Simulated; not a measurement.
**SbSCl (1T monolayer (Janus) type, one sheet): Wannier functions and tight-binding models**

Where do the localised orbitals of SbSCl (1T monolayer (Janus) type, one sheet) sit, how far are they spread, and how do the settings change that? The runs, in order: PBE, anion s p, 6×6×1; PBE, anion s p, 12×12×1; PBE, anion p, 6×6×1; PBE, all s p, disentangled, 6×6×1; PBE, cation s and anion p, disentangled, 6×6×1; r2SCAN, anion s p, 6×6×1; r2SCAN, all s p, disentangled, 6×6×1; r2SCAN, anion p, 6×6×1; PBE with spin-orbit coupling, anion s p, 6×6×1; PBE with spin-orbit coupling, anion p, 6×6×1; PBE with spin-orbit coupling, all s p, disentangled, 6×6×1 (level, trial orbitals, Wannier mesh).

Computed with an electronic-structure code (plane waves, PAW, unless a step's input says otherwise).

### 1 The starting structure

The structure is trigonal, space group P3m1 (No. 156). The conventional cell has a = 3.917 Å, b = 3.917 Å, c = 29.606 Å, α = 90.00°, β = 90.00°, γ = 120.00°. Sb (site symmetry 3m) has 3 S at 2.66 Å and 3 Cl at 2.86 Å as nearest neighbours. S (site symmetry 3m) has 3 Sb at 2.66 Å as nearest neighbours. Around Cl (site symmetry 3m) lie 3 Sb at 2.86 Å.

Coordinates:

```cif
data_structure
_symmetry_space_group_name_H-M 'P3m1'
_symmetry_Int_Tables_number 156
_cell_length_a 3.9165
_cell_length_b 3.9165
_cell_length_c 29.6064
_cell_angle_alpha 90.000
_cell_angle_beta 90.000
_cell_angle_gamma 120.000
_cell_volume 393.30
loop_
_atom_site_label
_atom_site_type_symbol
_atom_site_symmetry_multiplicity
_atom_site_Wyckoff_symbol
_atom_site_fract_x
_atom_site_fract_y
_atom_site_fract_z
_atom_site_occupancy
Sb1 Sb 1 a 0.00000 0.00000 0.30781 1
S1 S 1 b 0.33333 0.66667 0.35530 1
Cl1 Cl 1 c 0.66667 0.33333 0.24885 1
```

The cell was relaxed beforehand with r2SCAN; those runs aren't shown. The cell holds one sheet and vacuum, and is periodic in the plane alone; ε, where given, is a mean over the whole height of the cell, so ε₂ and ε₁ − 1 scale inversely with that height and aren't the sheet's own values. Spin-orbit coupling, which matters for Sb, is in the runs so named alone.

### 2 PBE, anion s p, 6×6×1

Input file input.yaml:

```yaml
crystal:
  lattice:
    - [3.9165272538, 0.0, 0.0]
    - [-1.9582636269, 3.3918120964, 0.0]
    - [0.0, 0.0, 29.6064294736]
  atoms:
    - { symbol: Sb, position: [0.0, 0.0, 0.3078146204] }
    - { symbol: S, position: [0.3333333333, 0.6666666667, 0.3553038433] }
    - { symbol: Cl, position: [0.6666666667, 0.3333333333, 0.2488456089] }
  periodic: [true, true, false]
kpoints:
  mp_grid: { grid: [6, 6, 1] }
  band_path:
    path:
      - [0, 0, 0]
      - [0.5, 0, 0]
      - [0.3333333333333, 0.3333333333333, 0]
      - [0, 0, 0]
    npoints: 10
hamiltonian:
  xc: pbe
scf:
  occupations: { method: fixed }
  n_extra_bands: 6
output:
  forces: false
  stress: false
  eigenvalues: true
  wannier:
    kmesh: [6, 6, 1]
    projections:
      - { species: Cl, l: s, shell: 3 }
      - { species: Cl, l: p, shell: 3 }
      - { species: S, l: s, shell: 3 }
      - { species: S, l: p, shell: 3 }
    minimise: true
    write_hr: true
    conv_tol: 1.0e-08
    max_iter: 3000
```

Further steps of the session: PBE, anion s p, 12×12×1; PBE, anion p, 6×6×1; PBE, all s p, disentangled, 6×6×1; PBE, cation s and anion p, disentangled, 6×6×1; r2SCAN, anion s p, 6×6×1; r2SCAN, all s p, disentangled, 6×6×1; r2SCAN, anion p, 6×6×1; PBE with spin-orbit coupling, anion s p, 6×6×1; PBE with spin-orbit coupling, anion p, 6×6×1; PBE with spin-orbit coupling, all s p, disentangled, 6×6×1.

**Question.** What will the summary of the whole plan be? Wanted: total spread, PBE, anion s p, 6×6×1; total spread, PBE, anion s p, 12×12×1; total spread, PBE, anion p, 6×6×1; total spread, PBE, all s p, disentangled, 6×6×1; total spread, PBE, cation s and anion p, disentangled, 6×6×1; total spread, r2SCAN, anion s p, 6×6×1; total spread, r2SCAN, all s p, disentangled, 6×6×1; total spread, r2SCAN, anion p, 6×6×1; total spread, PBE with spin-orbit coupling, anion s p, 6×6×1.

The runs gave:

| quantity | value |
| --- | --- |
| total spread, PBE, anion s p, 6×6×1 | 17.24 Å² over 8 functions |
| total spread, PBE, anion s p, 12×12×1 | 18.02 Å² over 8 functions |
| total spread, PBE, anion p, 6×6×1 | 16.57 Å² over 6 functions |
| total spread, PBE, all s p, disentangled, 6×6×1 | 15.24 Å² over 12 functions |
| total spread, PBE, cation s and anion p, disentangled, 6×6×1 | 19.58 Å² over 7 functions |
| total spread, r2SCAN, anion s p, 6×6×1 | 17.01 Å² over 8 functions |
| total spread, r2SCAN, all s p, disentangled, 6×6×1 | 15.25 Å² over 12 functions |
| total spread, r2SCAN, anion p, 6×6×1 | 16.41 Å² over 6 functions |
| total spread, PBE with spin-orbit coupling, anion s p, 6×6×1 | 34.56 Å² over 16 functions |
| total spread, PBE with spin-orbit coupling, anion p, 6×6×1 | 33.24 Å² over 12 functions |
| total spread, PBE with spin-orbit coupling, all s p, disentangled, 6×6×1 | 30.32 Å² over 24 functions |
| centres of the first set | 0.17 to 0.89 Å from the nearest atom |

What this shows: With PBE, anion s p, 6×6×1 the 8 functions move off the atoms, with a mean spread of 2.16 Å²; 93 % of the total is gauge invariant. The total spread goes from 17.24 Å² on 6×6×1 to 18.02 Å² on 12×12×1: finite differences in k understate it on coarse meshes, while the largest miss of a band goes from 0.01 to 0.00 eV. On one set and mesh the functional gives 17.24 (PBE), 17.01 (r2SCAN) Å². The disentangled models miss some band by up to 1.6 eV, which may lie outside their frozen windows.

Cost: 11 timed runs behind this (inputs of 3 atoms) needed 11 to 37 s of wall time each (median 18 s), on one NVIDIA H100 GPU, with 2 threads of AMD EPYC 7R13 (Zen 3). The hosts were shared, so the times are rough. The program was a development build.
